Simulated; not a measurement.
# PaI3 (BiF3 type): a single-point run

Wanted: a converged single-point run for PaI3 (BiF3 type), and a check of what comes out. The structure is shown as the input types it.

Computed with an electronic-structure code (DFT PBEsol, scalar-relativistic, plane waves, PAW, unless a step's input says otherwise).

### 1 Starting point

The structure is cubic, space group Fm-3m (No. 225). The conventional cell has a = 7.841 Å, b = 7.841 Å, c = 7.841 Å, α = 90.00°, β = 90.00°, γ = 90.00°. Pa (site symmetry m-3m) has 8 I at 3.40 Å as nearest neighbours. I (site symmetry m-3m) has 8 I at 3.40 Å as nearest neighbours. Around I (site symmetry -43m) lie 4 Pa at 3.40 Å and 4 I at 3.40 Å.

As a file:

```cif
data_structure
_symmetry_space_group_name_H-M 'Fm-3m'
_symmetry_Int_Tables_number 225
_cell_length_a 7.8413
_cell_length_b 7.8413
_cell_length_c 7.8413
_cell_angle_alpha 90.000
_cell_angle_beta 90.000
_cell_angle_gamma 90.000
_cell_volume 482.13
loop_
_atom_site_label
_atom_site_type_symbol
_atom_site_symmetry_multiplicity
_atom_site_Wyckoff_symbol
_atom_site_fract_x
_atom_site_fract_y
_atom_site_fract_z
_atom_site_occupancy
Pa1 Pa 4 a 0.00000 0.00000 0.00000 1
I1 I 4 b 0.50000 0.00000 0.00000 1
I2 I 8 c 0.25000 0.75000 0.75000 1
```

### 2 Input and run

File input.yaml:

```yaml
crystal:
  lattice:
    - [0.0, 3.9206396098, 3.9206396098]
    - [3.9206396098, 0.0, 3.9206396098]
    - [3.9206396098, 3.9206396098, 0.0]
  atoms:
    - { symbol: Pa, position: [0.0, 0.0, 0.0], spin: 2.0 }
    - { symbol: I, position: [0.5, 0.5, 0.5] }
    - { symbol: I, position: [0.25, 0.25, 0.25] }
    - { symbol: I, position: [0.75, 0.75, 0.75] }
basis:
  ecutwfc: 420
  ecutrho_ratio: 4
kpoints:
  mp_grid: { grid: [8, 8, 8] }
hamiltonian:
  xc: pbesol
scf:
  occupationss: { method: gaussian, width: 0.05 }
  max_iter: 60
output:
  forces: true
  stress: true
magnetization:
  spin_polarized: true
```

On the command line:

```console
> dft run input.yaml --threads 4 --pin off --max-ram 4096MiB --backend cpu --events-out ev --progress --plain --runs-dir out
```

The log of the run:

```text
Error: YAML parse error: error: line 19 column 3: unknown field `occupationss`, expected one of max_iter, algorithm, n_extra_bands, self_checks, convergence, lower_state_search, omitted_lower_state_checks, lower_solution_reach, mixing, occupations, eigensolver, initial_density, exx
  --> <input>:19:3
   |
17 |   xc: pbesol
18 | scf:
19 |   occupationss: { method: gaussian, width: 0.05 }
   |   ^ unknown field `occupationss`, expected one of max_iter, algorithm, n_extra_bands, self_checks, convergence, lower_state_search, omitted_lower_state_checks, lower_solution_reach, mixing, occupations, eigensolver, initial_density, exx
20 |   max_iter: 60
21 | output:
   |
```

Wall time 0.03 s (4 threads of Intel Xeon Platinum 8488C (Sapphire Rapids), shared host); peak memory 0.027 GiB.

### 3 Reading the log

The run ended at the input check. Its message: «line 19 column 3: unknown field `occupationss`, expected one of max_iter, algorithm, n_extra_bands, self_checks, convergence, ...»

The parser met a name that isn't among its keywords: a slip in spelling.

What to do: spell the key as the program lists it.

### 4 Results

```
quantity           value
  ending         refused
   cause  a misspelt key
```

In words: Nothing from this run should be quoted.
